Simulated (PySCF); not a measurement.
# C2H4Te: NMR shieldings, spin-spin couplings, relativistic core levels, part 2 of 2

PySCF 2.14.0. Atoms count from 0. The steps go on from the part before.

## 6. NMR shieldings: PBE0/pcJ-1 Te:dyall-v2z, spin-free

Job settings and geometry (Å):

```
{"job": {"kind": "hnmr", "xc": "PBE0", "basis": {"default": "pcJ-1", "Te": "dyall-v2z"}, "rel": "sf"}, "charge": 0, "multiplicity": 1}
C     -0.790262    -0.053025     0.025609
C      0.649920     0.249986     0.180768
Te     2.162925    -0.957185    -0.173971
H     -1.318137     0.115919     0.982260
H     -0.973599    -1.081444    -0.312421
H     -1.248002     0.651451    -0.693496
H      0.884120     1.264769     0.531634
```

Method: PBE0/pcJ-1 Te:dyall-v2z GIAO NMR shielding, spin-free X2C, Gaussian nuclei, gas phase.

What it wrote:

```text
spin-free SCF
coarse grid: 28280 points
cycle   1  E = -6871.9606320615  dE = -1.568e-01  |g| = 3.066e-01  |ddm| = 2.336e+00
cycle   2  E = -6871.9278531385  dE =  3.278e-02  |g| = 4.344e-01  |ddm| = 7.743e-01
cycle   3  E = -6871.9699273386  dE = -4.207e-02  |g| = 1.796e-01  |ddm| = 6.013e-01
cycle   4  E = -6871.9784767943  dE = -8.549e-03  |g| = 5.978e-02  |ddm| = 2.130e-01
cycle   5  E = -6871.9794599665  dE = -9.832e-04  |g| = 7.859e-03  |ddm| = 6.408e-02
cycle   6  E = -6871.9794829169  dE = -2.295e-05  |g| = 2.099e-03  |ddm| = 1.516e-02
cycle   7  E = -6871.9794835813  dE = -6.644e-07  |g| = 7.283e-04  |ddm| = 2.293e-03
final grid: 57952 points
cycle   8  E = -6871.9801626980  dE = -2.740e-06  |g| = 3.033e-03  |ddm| = 2.154e-03
cycle   9  E = -6871.9801588027  dE =  3.895e-06  |g| = 3.850e-03  |ddm| = 5.260e-03
cycle  10  E = -6871.9801620048  dE = -3.202e-06  |g| = 2.129e-03  |ddm| = 6.013e-03
cycle  11  E = -6871.9801633524  dE = -1.348e-06  |g| = 2.569e-04  |ddm| = 2.191e-03
cycle  12  E = -6871.9801633621  dE = -9.784e-09  |g| = 1.007e-05  |ddm| = 1.706e-04
converged SCF energy = -6871.9801633621
check of the scalar solution
cycle   1  E = -6871.9801633622  dE = -6.872e+03  |FDS-SDF| = 1.007e-05
cycle   2  E = -6871.9801633621  dE =  3.547e-11  |FDS-SDF| = 1.108e-05
converged, E = -6871.9801633621

Field gradients (au) and densities at the nuclei (bohr^-3)
atom        Vxx        Vyy        Vzz        centre      nuclear mean
  0 C      0.0078     0.0654    -0.0732        125.735        125.733
  1 C     -0.2000    -0.3000     0.5000        126.032        126.030
  2 Te     4.4964     5.5704   -10.0668     224746.968     217935.832
  3 H     -0.1327    -0.1438     0.2765          0.463          0.463
  4 H     -0.1360    -0.1460     0.2819          0.471          0.471
  5 H     -0.1326    -0.1436     0.2762          0.463          0.463
  6 H     -0.1395    -0.1442     0.2837          0.469          0.469
without picture change
  2 Te                         -10.9265                    485661.900

Core orbital energies (eV)
atom   shell        mean    spread
  2 Te 1s       -31666.409   0.000
  2 Te 2s        -4879.896   0.000
  2 Te 3s         -981.079   0.000
  2 Te 4s         -170.653   0.000
  2 Te 5s          -17.414   0.000
  2 Te 2p        -4381.975   0.051
  2 Te 3p         -817.795   0.145
  2 Te 4p         -119.343   0.358
  2 Te 3d         -569.530   0.132
  2 Te 4d          -43.712   0.472

Shielding tensors (ppm)
atom      isotropic    diamagn.    paramagn.     s11        s22        s33       span
  0 C       134.44      248.53     -114.09      96.49     133.19     173.64      77.15
  1 C      -153.29      255.35     -408.64    -436.45    -191.18     167.75     604.20
  2 Te    -1860.25     5417.66    -7277.90   -7925.98    -554.69    2899.93   10825.90
  3 H        27.74       28.61       -0.86      25.31      26.09      31.84       6.53
  4 H        27.39       29.23       -1.84      24.49      27.63      30.05       5.55
  5 H        27.78       28.65       -0.88      25.37      26.05      31.91       6.54
  6 H        17.79       29.42      -11.63       5.11      19.02      29.23      24.13
```

Run time: 36 s. Hardware: 1 thread of Arm Neoverse V1, shared host; peak memory 0.98 GiB.

## 7. NMR shieldings: PBE0/pcJ-1 Te:dyall-v2z, non-relativistic

The job, as its differences from that of step 6:

```diff
@@ -1,2 +1,2 @@
-{"job": {"kind": "hnmr", "xc": "PBE0", "basis": {"default": "pcJ-1", "Te": "dyall-v2z"}, "rel": "sf"}, "charge": 0, "multiplicity": 1}
+{"job": {"kind": "hnmr", "xc": "PBE0", "basis": {"default": "pcJ-1", "Te": "dyall-v2z"}, "rel": "nr"}, "charge": 0, "multiplicity": 1}
 C     -0.790262    -0.053025     0.025609
```

Level: PBE0/pcJ-1 Te:dyall-v2z GIAO NMR shielding, non-relativistic, Gaussian nuclei, gas phase.

What it wrote:

```text
non-relativistic SCF
coarse grid: 28280 points
cycle   1  E = -6692.1972644802  dE = -2.182e+02  |g| = 7.985e+00  |ddm| = 3.177e+00
cycle   2  E = -6692.2979952272  dE = -1.007e-01  |g| = 2.207e+00  |ddm| = 8.828e-01
cycle   3  E = -6692.3142246400  dE = -1.623e-02  |g| = 9.829e-01  |ddm| = 1.100e+00
cycle   4  E = -6692.3220582906  dE = -7.834e-03  |g| = 5.101e-01  |ddm| = 1.142e+00
cycle   5  E = -6692.4023457474  dE = -8.029e-02  |g| = 9.199e-02  |ddm| = 6.328e-01
cycle   6  E = -6692.4045177968  dE = -2.172e-03  |g| = 1.238e-02  |ddm| = 8.849e-02
cycle   7  E = -6692.4045501508  dE = -3.235e-05  |g| = 4.703e-03  |ddm| = 1.670e-02
cycle   8  E = -6692.4045555085  dE = -5.358e-06  |g| = 7.232e-04  |ddm| = 3.627e-03
final grid: 57952 points
cycle   9  E = -6692.4047227716  dE =  2.535e-07  |g| = 1.339e-03  |ddm| = 2.542e-03
cycle  10  E = -6692.4047206914  dE =  2.080e-06  |g| = 3.000e-03  |ddm| = 4.548e-03
cycle  11  E = -6692.4047231538  dE = -2.462e-06  |g| = 3.827e-04  |ddm| = 3.343e-03
cycle  12  E = -6692.4047231897  dE = -3.588e-08  |g| = 5.253e-05  |ddm| = 3.705e-04
cycle  13  E = -6692.4047231904  dE = -7.194e-10  |g| = 1.282e-05  |ddm| = 7.389e-05
converged SCF energy = -6692.4047231904
check of the scalar solution
cycle   1  E = -6692.4047231904  dE = -6.692e+03  |FDS-SDF| = 1.282e-05
cycle   2  E = -6692.4047231904  dE =  5.366e-11  |FDS-SDF| = 1.905e-05
converged, E = -6692.4047231904

Field gradients (au) and densities at the nuclei (bohr^-3)
atom        Vxx        Vyy        Vzz        centre      nuclear mean
  0 C      0.0072     0.0670    -0.0742        125.163        125.160
  1 C     -0.2071    -0.2972     0.5042        125.453        125.450
  2 Te     3.6702     4.9269    -8.5971      98274.936      97924.827
  3 H     -0.1326    -0.1439     0.2766          0.463          0.463
  4 H     -0.1357    -0.1461     0.2818          0.471          0.471
  5 H     -0.1326    -0.1437     0.2763          0.463          0.463
  6 H     -0.1393    -0.1442     0.2835          0.469          0.469

Core orbital energies (eV)
atom   shell        mean    spread
  2 Te 1s       -30488.253   0.000
  2 Te 2s        -4585.689   0.000
  2 Te 3s         -919.483   0.000
  2 Te 4s         -158.485   0.000
  2 Te 5s          -16.674   0.000
  2 Te 2p        -4300.539   0.051
  2 Te 3p         -799.877   0.146
  2 Te 4p         -116.725   0.352
  2 Te 3d         -578.406   0.127
  2 Te 4d          -45.857   0.446

Shielding tensors (ppm)
atom      isotropic    diamagn.    paramagn.     s11        s22        s33       span
  0 C       134.41      248.43     -114.02      96.11     133.30     173.83      77.73
  1 C      -147.78      255.41     -403.18    -422.42    -193.20     172.29     594.71
  2 Te    -1178.67     5365.91    -6544.59   -6600.14      45.22    3018.89    9619.03
  3 H        27.75       28.60       -0.85      25.31      26.07      31.88       6.58
  4 H        27.44       29.23       -1.79      24.45      27.64      30.25       5.80
  5 H        27.79       28.65       -0.86      25.37      26.03      31.95       6.59
  6 H        18.06       29.44      -11.38       5.89      18.90      29.40      23.51
```

Wall time 31 s (1 thread of Arm Neoverse V1, shared host); peak memory 0.92 GiB.

## 8. Spin-spin couplings: PBE0/pcJ-1 Te:dyall-v2z, non-relativistic

The job, as its differences from that of step 7:

```diff
@@ -1,2 +1,2 @@
-{"job": {"kind": "hnmr", "xc": "PBE0", "basis": {"default": "pcJ-1", "Te": "dyall-v2z"}, "rel": "nr"}, "charge": 0, "multiplicity": 1}
+{"job": {"kind": "hj", "xc": "PBE0", "basis": {"default": "pcJ-1", "Te": "dyall-v2z"}, "rel": "nr", "atoms": [2]}, "charge": 0, "multiplicity": 1}
 C     -0.790262    -0.053025     0.025609
```

With the program's defaults for keys left out, this is: PBE0/pcJ-1 Te:dyall-v2z indirect spin-spin coupling, non-relativistic, Gaussian nuclei, gas phase.

What it wrote:

```text
non-relativistic SCF
coarse grid: 28280 points
cycle   1  E = -6692.1972644802  dE = -2.182e+02  |g| = 7.985e+00  |ddm| = 3.177e+00
cycle   2  E = -6692.2979952272  dE = -1.007e-01  |g| = 2.207e+00  |ddm| = 8.828e-01
cycle   3  E = -6692.3142246400  dE = -1.623e-02  |g| = 9.829e-01  |ddm| = 1.100e+00
cycle   4  E = -6692.3220582906  dE = -7.834e-03  |g| = 5.101e-01  |ddm| = 1.142e+00
cycle   5  E = -6692.4023457474  dE = -8.029e-02  |g| = 9.199e-02  |ddm| = 6.328e-01
cycle   6  E = -6692.4045177968  dE = -2.172e-03  |g| = 1.238e-02  |ddm| = 8.849e-02
cycle   7  E = -6692.4045501508  dE = -3.235e-05  |g| = 4.703e-03  |ddm| = 1.670e-02
cycle   8  E = -6692.4045555085  dE = -5.358e-06  |g| = 7.232e-04  |ddm| = 3.627e-03
final grid: 57952 points
cycle   9  E = -6692.4047227716  dE =  2.535e-07  |g| = 1.339e-03  |ddm| = 2.542e-03
cycle  10  E = -6692.4047206914  dE =  2.080e-06  |g| = 3.000e-03  |ddm| = 4.548e-03
cycle  11  E = -6692.4047231538  dE = -2.462e-06  |g| = 3.827e-04  |ddm| = 3.343e-03
cycle  12  E = -6692.4047231897  dE = -3.588e-08  |g| = 5.253e-05  |ddm| = 3.705e-04
cycle  13  E = -6692.4047231904  dE = -7.194e-10  |g| = 1.282e-05  |ddm| = 7.389e-05
converged SCF energy = -6692.4047231904
two-component SCF
cycle   1  E = -6692.4047231905  dE = -6.692e+03  |FDS-SDF| = 1.282e-05
cycle   2  E = -6692.4047231904  dE =  1.064e-10  |FDS-SDF| = 1.905e-05
converged, E = -6692.4047231904

Indirect spin-spin couplings
  i        j     bonds      J/Hz   K/1e19 T2/J   anisotropy/Hz
  2 125Te   0  13C    2       18.07      -18.80       186.8
  2 125Te   1  13C    1      417.31     -434.19     -1206.1
  2 125Te   3   1H    3       31.88       -8.34      -673.8
  2 125Te   4   1H    3        2.52       -0.66        62.7
  2 125Te   5   1H    3       33.35       -8.73      -701.7
  2 125Te   6   1H    2      -17.30        4.53       298.7
```

Wall time 82 s (1 thread of Arm Neoverse V1, shared host); peak memory 0.74 GiB.

A normal end doesn't make this result sound: the reference is near a triplet instability, so Fermi-contact and spin-dipole terms are unreliable.

## 9. Shieldings side by side

```tsv
run	Te2	C1	H6	H4	C0	H3	H5	time
step 6, PBE0/pcJ-1 Te:dyall-v2z, spin-free	-1860.2	-153.3	17.8	27.4	134.4	27.7	27.8	36 s
step 7, PBE0/pcJ-1 Te:dyall-v2z, non-relativistic	-1178.7	-147.8	18.1	27.4	134.4	27.8	27.8	31 s
```

## 10. Summary of results

The summary covers parts 1 to 2.

| quantity | value |
| --- | --- |
| point group | Cs |
| rotational constants (main isotopes) | 45.48, 3.06, 2.92 GHz |
| Te2 3d5/2 binding energy (step 5, PBE0/pcJ-1 Te:dyall-v2z, spin–orbit) | 577.0 eV, 3d3/2 587.6 eV |
| energy from spin-orbit coupling (step 5, PBE0/pcJ-1 Te:dyall-v2z, spin–orbit) | -1.0882 Eh |
| shieldings (step 6, PBE0/pcJ-1 Te:dyall-v2z, spin-free) | C0 134.4, C1 -153.3, Te2 -1860.2 ppm |
| shieldings (step 7, PBE0/pcJ-1 Te:dyall-v2z, non-relativistic) | C0 134.4, C1 -147.8, Te2 -1178.7 ppm |
| runs | 0 failed, 3 ended on unsound input |

**Reading.** Relaxing lowered the energy by 0.044 eV in 4 steps; the close pair that moved most is C0–C1, from 1.457 to 1.480 Å. In step 6, Te2 has the widest tensor, 10826 ppm. Te2 moves most between the runs, by 682 ppm; the labels say what changes from run to run. 
